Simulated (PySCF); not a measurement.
**wB97X-V/STO-3G run of [GeH3]− (SMILES [GeH3-])**

What is the vertical ionisation energy of [GeH3]− at wB97X-V/STO-3G? 

The results are computed with PySCF 2.14.0.

7 further runs of the same task are left out: 7 set aside as unsound or not needed.

### 1 The molecule

[GeH3]−: 4 atoms, total charge -1, spin state singlet. As SMILES, `[GeH3-]`. Geometry: a GFN2-xTB relaxation, a rough one for these elements and not checked as a minimum.

Bond lengths: Ge1–H2 1.750 Å, Ge1–H3 1.752 Å, Ge1–H4 1.758 Å. Angles: H2–Ge1–H3 89.2°, H2–Ge1–H4 89.5°, H3–Ge1–H4 89.4°.

### 2 A single-point energy at wB97X-V/STO-3G

File input.py:

```python
from pyscf import gto, dft

system = gto.Mole()
system.atom = '''
Ge     0.886130    -0.519599    -1.024364
H      1.766970     0.291566     2.058365
H     -1.777968    -2.060916     0.193224
H     -0.875132     2.288950    -1.227245
'''
system.verbose = 3
system.basis = 'sto-3g'
system.charge = -1
system.max_memory = 1860
system.unit = 'bohr'
system.build()

myscf = dft.RKS(system, xc='wb97x-v')
myscf.grids.level = 5
myscf.nlcgrids.level = 1
myscf.conv_tol = 1e-10
myscf.kernel()
if not myscf.converged:
    myscf = myscf.newton().run(myscf.mo_coeff, myscf.mo_occ)

etot = myscf.e_tot
print('E = %.10f Eh' % etot)
```

Started as:

```console
$ OMP_NUM_THREADS=1 python input.py
```

Log:

```text
converged SCF energy = -2054.46657880115
E = -2054.4665788011 Eh
```

Run time: 9.9 s. Hardware: 1 thread of Arm Neoverse V2, shared host; peak memory 0.19 GiB.

### 3 Doublet neutral GeH3, same level

File job.py:

```python
from pyscf import gto, dft

mol = gto.M(
    atom='''
Ge     0.468920    -0.274960    -0.542070
H      0.935040     0.154290     1.089240
H     -0.940860    -1.090590     0.102250
H     -0.463100     1.211260    -0.649430
''',
    charge=0,
    basis='sto-3g',
    max_memory=1860,
    spin=1,
    verbose=3,
)

mf = dft.UKS(mol, xc='wb97x-v')
mf.grids.level = 5
mf.nlcgrids.level = 1
mf.conv_tol = 1e-10
mf.kernel()
if not mf.converged:
    mf = mf.newton().run(mf.mo_coeff, mf.mo_occ)

energy = mf.e_tot
print('Final energy', energy)
```

Started as:

```console
$ OMP_NUM_THREADS=1 python job.py
```

Log:

```text
WARN: HOMO -0.41915457774571 >= LUMO -0.419154577745709

converged SCF energy = -2054.51729535988  <S^2> = 0.75126212  2S+1 = 2.0012617
Final energy -2054.5172953598762
```

It took 19 s on 1 thread of Arm Neoverse V2, shared host; peak memory 0.2 GiB.

### 4 Results

At wB97X-V/STO-3G:

| quantity | value |
| --- | --- |
| singlet [GeH3]−: total energy | -2054.46658 Eh |
| singlet [GeH3]−: HOMO energy | 3.30 eV |
| singlet [GeH3]−: LUMO energy | 16.57 eV |
| singlet [GeH3]−: HOMO–LUMO gap (to an unbound level, set by the basis) | 13.27 eV |
| doublet neutral GeH3: total energy | -2054.51730 Eh |
| doublet neutral GeH3: dipole moment | 1.38 D |
| doublet neutral GeH3: HOMO energy (highest over α and β) | -6.31 eV |
| doublet neutral GeH3: LUMO energy (lowest over α and β) | 0.59 eV |
| doublet neutral GeH3: ⟨S²⟩ | 0.751 |
| vertical detachment energy (to the doublet neutral) | -1.380 eV |

What this shows: The species is unbound against losing an electron at this level, by 1.38 eV (−133 kJ/mol); missing correlation or diffuse functions can give that sign where the real anion is bound. In a minimal basis such a difference can be off by several eV, whatever the method. The HOMO (singlet [GeH3]−) lies at positive energy, 3.30 eV; only total energies tell whether the electron is bound.
